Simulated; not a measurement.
This script for a ladder of methods at one geometry of CH₃AlFNO, SMILES N=[C](O)[AlH][F] with the Python package of the program (0.2.0) holds a mistake.

Script `ch3alfno_methods.py`:
```python
"""One geometry of CH3AlFNO, method by method."""

from dataclasses import dataclass
from pathlib import Path
import logging
import sys

import dft as az
from ase import Atoms
import numpy as np

logging.basicConfig(stream=sys.stdout, format="[%(levelname)s] %(message)s")
log = logging.getLogger("dft_job")
log.setLevel(logging.INFO)


@dataclass
class Settings:
    basis_set: str = "def2-SVP"


cfg = Settings()


def main() -> None:
    atoms = Atoms(["N", "C", "O", "Al", "F", "H", "H", "H"], positions=[
        [-2.56999, -1.21923, 0.43217],
        [-0.59998, 0.15911, 0.31558],
        [-0.46392, 2.49667, 1.50156],
        [2.4602, -1.14365, -1.56278],
        [5.21425, 0.6134, -1.7321],
        [-4.24483, -0.4505, 1.38761],
        [-1.81978, 3.2363, 2.51708],
        [2.1981, -3.8, -2.96456],
    ])
    ch3alfno = az.Crystal.molecule_from_ase(atoms)

    job = ch3alfno.calculation().basis(gaussian=cfg.basis_set)

    log.info("functional    E (Ha)        dipole (D)   HOMO (eV)  LUMO (eV)")
    for name in ["b3lyp", "lc_wpbe", "pbe0", "cam_b3lyp", "r2scan0"]:
        rep = job.functional(name).forces().orbitals().run(threads=1, pin="off", runs_dir="runs").report
        lines = Path(rep["orbitals_path"]).read_text().splitlines()
        field_of = lambda key: [line.split("=")[1].strip() for line in lines if line.startswith(key)]
        orbitals = [(27.211386 * float(e), s, float(n)) for e, s, n in zip(field_of("Ene="), field_of("Spin="), field_of("Occup="))]
        homo = max(e for e, _, n in orbitals if n > 0.5)
        lumo = min(e for e, _, n in orbitals if n < 0.5)
        dipole = 4.803205 * np.linalg.norm(rep["charge_distribution"]["dipole_moment_e_ang"])
        log.info(f"{name:10s} {rep['free_energy_ev'] / 27.211386246:14.6f} {dipole:9.3f} {homo:11.3f} {lumo:10.3f}")


if __name__ == "__main__":
    main()
```

Running `python ch3alfno_methods.py` prints:
```text
[INFO] functional    E (Ha)        dipole (D)   HOMO (eV)  LUMO (eV)
[INFO] b3lyp         -510.783311     5.406      -7.030     -6.561
[INFO] lc_wpbe       -510.285673     6.908      -8.706     -5.872
[INFO] pbe0          -510.297743     5.859      -7.119     -6.515
[INFO] cam_b3lyp     -510.550239     6.457      -7.861     -6.181
[INFO] r2scan0       -510.444233     6.233      -7.280     -6.647
```

The script ran to its end, but the result can't be trusted. Why?

The fault: lengths in bohr are read as angstrom. The correction:

```diff
--- before
+++ after
@@ -26,10 +26,10 @@
     atoms = Atoms(["N", "C", "O", "Al", "F", "H", "H", "H"], positions=[
-        [-2.56999, -1.21923, 0.43217],
-        [-0.59998, 0.15911, 0.31558],
-        [-0.46392, 2.49667, 1.50156],
-        [2.4602, -1.14365, -1.56278],
-        [5.21425, 0.6134, -1.7321],
-        [-4.24483, -0.4505, 1.38761],
-        [-1.81978, 3.2363, 2.51708],
-        [2.1981, -3.8, -2.96456],
+        [-1.36, -0.6452, 0.2287],
+        [-0.3175, 0.0842, 0.167],
+        [-0.2455, 1.3212, 0.7946],
+        [1.3019, -0.6052, -0.827],
+        [2.7593, 0.3246, -0.9166],
+        [-2.2463, -0.2384, 0.7343],
+        [-0.963, 1.7126, 1.332],
+        [1.1632, -2.0109, -1.5688],
     ])
```

The mended script runs so:

Running `python ch3alfno_methods.py` prints:
```text
[INFO] functional    E (Ha)        dipole (D)   HOMO (eV)  LUMO (eV)
[INFO] b3lyp         -511.934516     2.369      -7.217     -1.773
[INFO] lc_wpbe       -511.664622     2.392     -10.263      0.605
[INFO] pbe0          -511.512847     2.427      -7.525     -1.567
[INFO] cam_b3lyp     -511.822509     2.375      -8.885     -0.557
[INFO] r2scan0       -511.705684     2.436      -7.774     -1.444
```

Reading the output:
- Total energies depend on the basis set; only differences at equal settings carry meaning.
- The geometry is a force-field or estimated start, not a minimum of this method, and the basis set is short of its limit. A lower total doesn't mark the better method: functionals have no common bound, and MP2 and coupled cluster aren't variational.
- b3lyp holds the VWN-RPA fit, as in Gaussian; the form of ORCA and Turbomole is b3lyp5.
- Levels such as HOMO and LUMO are orbital energies: with these approximate functionals they aren't the ionisation energy and electron affinity, and their gap isn't the fundamental gap.
- Run time: 11 s on 1 thread of Intel(R) Xeon(R) 6975P-C (Granite Rapids), with other jobs on the host, peak memory 0.26 GiB.

(Lines on the test bed's own set-up are left out of the output.)
